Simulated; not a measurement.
# Hf3Ge2: the cost of one run

Method: DFT PBE, scalar-relativistic, plane waves, PAW.

1 further run of the same task is left out (set aside as unsound or not needed).

## Step 1: The system as given

It takes space group P4/mmm (No. 123, tetragonal). Conventional cell: a = 3.650 Å, b = 3.650 Å, c = 8.411 Å, α = 90.00°, β = 90.00°, γ = 90.00°. Around Hf (site symmetry 4/mmm) lie 4 Ge at 2.58 Å and 2 Hf at 2.83 Å. Around Hf (site symmetry 4mm) lie 2 Hf at 2.76 to 2.83 Å and 4 Ge at 2.93 Å. Around Ge (site symmetry 4/mmm) lie 4 Hf at 2.58 Å. Ge (site symmetry 4/mmm) has 8 Hf at 2.93 Å as nearest neighbours.

As a file:

```cif
data_structure
_symmetry_space_group_name_H-M 'P4/mmm'
_symmetry_Int_Tables_number 123
_cell_length_a 3.6504
_cell_length_b 3.6504
_cell_length_c 8.4107
_cell_angle_alpha 90.000
_cell_angle_beta 90.000
_cell_angle_gamma 90.000
_cell_volume 112.08
loop_
_atom_site_label
_atom_site_type_symbol
_atom_site_symmetry_multiplicity
_atom_site_Wyckoff_symbol
_atom_site_fract_x
_atom_site_fract_y
_atom_site_fract_z
_atom_site_occupancy
Hf1 Hf 1 b 0.00000 0.00000 0.50000 1
Hf2 Hf 2 g 0.00000 0.00000 0.83621 1
Ge1 Ge 1 d 0.50000 0.50000 0.50000 1
Ge2 Ge 1 c 0.50000 0.50000 0.00000 1
```

It is the end of an earlier relaxation with the same method, from a generated guess; it is a trial structure. At a tolerance of 0.05 Å it has space group P4/mmm (No. 123); it has 22.42 Å³/atom, an uncorrected energy of +0.15 eV/atom over the elements.

## Step 2: Bands, states and charges

The input, input.yaml:

```yaml
crystal:
  lattice:
    - [3.6504181558, 0.0, 0.0]
    - [0.0, 3.6504181558, 0.0]
    - [0.0, 0.0, 8.410662758]
  atoms:
    - { symbol: Hf, position: [0.0, 0.0, 0.5] }
    - { symbol: Hf, position: [0.0, 0.0, 0.8362138136] }
    - { symbol: Hf, position: [0.0, 0.0, 0.1637861864] }
    - { symbol: Ge, position: [0.5, 0.5, 0.5] }
    - { symbol: Ge, position: [0.5, 0.5, 0.0] }
basis:
  ecutwfc: 420
kpoints:
  mp_grid: { grid: [10, 10, 6] }
  band_path:
    path:
      - [[0.0, 0.0, 0.0], [0.0, 0.5, 0.0], [0.5, 0.5, 0.0], [0.0, 0.0, 0.0], [0.0, 0.0, 0.5], [0.0, 0.5, 0.5], [0.5, 0.5, 0.5], [0.0, 0.0, 0.5]]
      - [[0.0, 0.5, 0.0], [0.0, 0.5, 0.5]]
      - [[0.5, 0.5, 0.0], [0.5, 0.5, 0.5]]
    npoints: 14
hamiltonian:
  xc: pbe
scf:
  occupations: { method: gaussian, width: 0.1 }
  n_extra_bands: 12
output:
  forces: true
  stress: true
  eigenvalues: true
  populations: true
  dos: { projected: true, de: 0.02, nscf_kmesh: { grid: [12, 12, 8] } }
  bader: true
```

On the command line:

```console
$ dft run input.yaml --threads 1 --pin off --max-ram 2560MiB --backend cpu --events-out ev --progress --plain --runs-dir out
```

Q: Estimate wall time and peak memory on 1 thread of AMD EPYC 7R43 (Zen 3), shared host.

About 2.5 min, with a peak of 0.92 GiB.
